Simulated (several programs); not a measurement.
**Many methods on one cell: SnS (GeS-type puckered monolayer)**

SnS (GeS-type puckered monolayer), relaxed with r2SCAN in the unnamed code, was computed with several methods. In-plane lattice: a = 4.488 Å, b = 3.949 Å, γ = 90.0°; thickness between the outer nuclei 2.93 Å. Sn is surrounded by 3 S at 2.58–2.66 Å; S is surrounded by 3 Sn at 2.58–2.66 Å. Spin-unpolarised throughout. Whether this structure exists isn't addressed.

```cif
data_structure
_symmetry_space_group_name_H-M 'P 1'
_symmetry_Int_Tables_number 1
_cell_length_a 4.4882
_cell_length_b 3.9486
_cell_length_c 28.6566
_cell_angle_alpha 90.000
_cell_angle_beta 90.000
_cell_angle_gamma 90.000
_cell_volume 507.86
loop_
_atom_site_label
_atom_site_type_symbol
_atom_site_fract_x
_atom_site_fract_y
_atom_site_fract_z
_atom_site_occupancy
Sn1 Sn 0.10748 0.00000 0.38271 1
S1 S 0.49252 0.50000 0.36835 1
Sn2 Sn 0.60748 0.50000 0.28031 1
S2 S 0.99252 0.00000 0.29467 1
```
The sheet repeats along a and b alone.

Gaps and times are for a single point on this cell. Times are rough, from shared hosts (Arm Neoverse V1), and each method has its own mesh and cell size. PM6 (MOPAC), PM7 (MOPAC), GFN1-xTB (tblite), GFN2-xTB (tblite) treat a cluster of cells at its zone centre, which samples few k points: where these miss a band edge, the gap comes out too large for that reason alone. Gaps from k meshes are read at a limited set of points (mesh, symmetry points, PBE's band edges), so each method's own least gap may be somewhat smaller. xTB and the PM methods were fitted mostly to molecules, and can miss a solid's gap by electronvolts. Minimal bases can be far off for gaps. Times of the plane-wave ladder aren't listed, since it ran on unlike processors and cards. GLLB-SC's gap includes the derivative discontinuity. d marks a direct gap, i an indirect one (no mark: not told apart).

```tsv
method	kind	gap (eV)	atoms computed	processor time
GFN1-xTB (tblite)	tight binding	2.60	cluster	–
PM7 (MOPAC)	semi-empirical	7.19	cluster	–
GFN2-xTB (tblite)	tight binding	2.77	cluster	–
PM6 (MOPAC)	semi-empirical	6.39	cluster	–
light PBE (260 eV and a coarse mesh)	light plane-wave	1.59 i	4	3.8 s
PBE/single zeta (GPAW)	small basis	1.64 i	4	–
PBE+SOC	semilocal	1.53 i	4	–
LDA	semilocal	1.47 i	4	–
PBE	semilocal	1.60 i	4	–
HSE06	hybrid	2.26 i	4	–
PBE0	hybrid	2.92 i	4	–
Hartree-Fock	exact exchange	7.26 d	4	–
LC-ωPBE	hybrid	6.94 d	4	–
HSE06+SOC	hybrid	2.18 i	4	–
r2SCAN	semilocal	1.92 i	4	–
GLLB-SC (GPAW)	model potential	2.84	4	–
```

Against HSE06 (2.26 eV) and with closed or daggered gaps left aside, the nearest gap at the points sampled is that of HSE06+SOC (-0.08 eV) and the farthest that of Hartree-Fock (+5.00 eV). HSE06 is only a yardstick of convenience, and nearness to it can be luck.

Only the rows marked +SOC include spin-orbit coupling.
